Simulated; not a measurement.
# Sc2AlN3: one candidate of a structure search

Where does this trial cell of Sc2AlN3 go when cell and atoms are let free, and does the end survive a random kick?

Method: DFT PBE, scalar-relativistic, plane waves, PAW.

## (1) The system as given

Symmetry: I4/mmm, No. 139, tetragonal system. The conventional cell has a = 3.400 Å, b = 3.400 Å, c = 14.425 Å, α = 90.00°, β = 90.00°, γ = 90.00°. Sc (site symmetry 4mm) has 6 N at 2.40 Å as nearest neighbours. Al (site symmetry 4/mmm) has 6 N at 2.40 Å as nearest neighbours. Around N (site symmetry 4mm) lie 5 Sc at 2.40 Å and 1 Al at 2.40 Å. Around N (site symmetry 4/mmm) lie 4 Al at 2.40 Å and 2 Sc at 2.40 Å.

Structure file:

```xyz
6
Lattice="-1.7000 1.7000 7.2126 1.7000 -1.7000 7.2126 1.7000 1.7000 -7.2126" Properties=species:S:1:pos:R:3 pbc="T T T"
Sc    0.0000    0.0000   12.0210
Sc    0.0000    0.0000    2.4042
Al    0.0000    0.0000    7.2126
N     0.0000    0.0000    9.6168
N     0.0000    0.0000    0.0000
N     0.0000    0.0000    4.8084
```

The start is an ordering of an alloy on its end members' structure types: elements ordered on the sites of the ScN type, Al/Sc on Sc (I4/mmm, No. 139).

## (2) Probe: one point on a coarse mesh

Contents of input.yaml:

```yaml
crystal:
  lattice:
    - [-1.70002902, 1.70002902, 7.21261231]
    - [1.70002902, -1.70002902, 7.21261231]
    - [1.70002902, 1.70002902, -7.21261231]
  atoms:
    - { symbol: Sc, position: [0.83333333, 0.83333333, 0.0] }
    - { symbol: Sc, position: [0.16666667, 0.16666667, 0.0] }
    - { symbol: Al, position: [0.5, 0.5, 0.0] }
    - { symbol: "N", position: [0.66666667, 0.66666667, 0.0] }
    - { symbol: "N", position: [0.0, 0.0, 0.0] }
    - { symbol: "N", position: [0.33333333, 0.33333333, 0.0] }
basis:
  ecutwfc: 420
kpoints:
  mp_grid: { grid: [8, 8, 8] }
hamiltonian:
  xc: pbe
scf:
  occupations: { method: gaussian, width: 0.1 }
  lower_state_search: "off"
output:
  forces: true
  stress: true
  eigenvalues: true
```

Command:

```sh
> dft run input.yaml --threads 1 --pin off --max-ram 2560MiB --backend cpu --events-out ev --progress --plain --runs-dir out
```

What it wrote (excerpt; [...] marks lines left out):

```text
Warning: RAYON_NUM_THREADS=1 ignored (pool sized by the plan → 1); use --threads N
[...]
Pseudopotentials: kind: paw
Pseudopotential: Sc, paw, valence charge 11, recommended cutoff 420 eV (normal), Sc.paw
Pseudopotential: Al, paw, valence charge 3, recommended cutoff 420 eV (normal), Al.paw
Pseudopotential: N, paw, valence charge 5, recommended cutoff 420 eV (normal), N.paw
Functional definition: PBE
[...]
Crystal: 6 atoms, lattice volume = 83.381 Å³
Basis set: ecut = 420 eV, 1649 PW (Γ), FFT grids on a1+a3, a2+a3, a3, exchange–correlation on 48×48×108 points (8 copies of the dense FFT grid, shifted against one another)
Bands: 26, of which v1, the nominal top of the filled ones, is band 20 counted from 1 (19 counted from 0)
[...]
Free energy (F): -5967.894586 eV
[...]
E sigma→0 (E₀):  -5967.894586 eV
Entropy (-TS):   -0.000000 eV (-0.000 meV/atom)
Fermi energy:    8.698347 eV
[...]
--- Forces (eV/Å), atoms counted from 1 ---
  atom   1  Sc     0.00000000     0.00000000     0.44406534
  atom   2  Sc    -0.00000000     0.00000000    -0.44406534
  atom   3  Al    -0.00000000    -0.00000000     0.00000000
  atom   4  N      0.00000000    -0.00000000    -0.26371309
  atom   5  N     -0.00000000    -0.00000000     0.00000000
  atom   6  N     -0.00000000    -0.00000000     0.26371309
[...]
--- Stress (GPa, compression-positive) ---
      -31.339509      -0.000000       0.000000
       -0.000000     -31.339509      -0.000000
        0.000000       0.000000     -31.891160
  P = ⅓ Tr σ = -31.5234 GPa (-315.234 kbar)
--- Band table (eV; the first three rows and the last of 59) ---
[... band rows left out ...]
[...]
```

Wall time 2.6 s (1 thread of AMD EPYC 9R45 (Zen 5), shared host); peak memory 0.44 GiB.

Read-out: pressure -31.5 GPa, largest force 0.44 eV/Å, gap on this mesh 0.62 eV. A cheap, loose relaxation comes first.

(Part 1 of 4 ends here.)
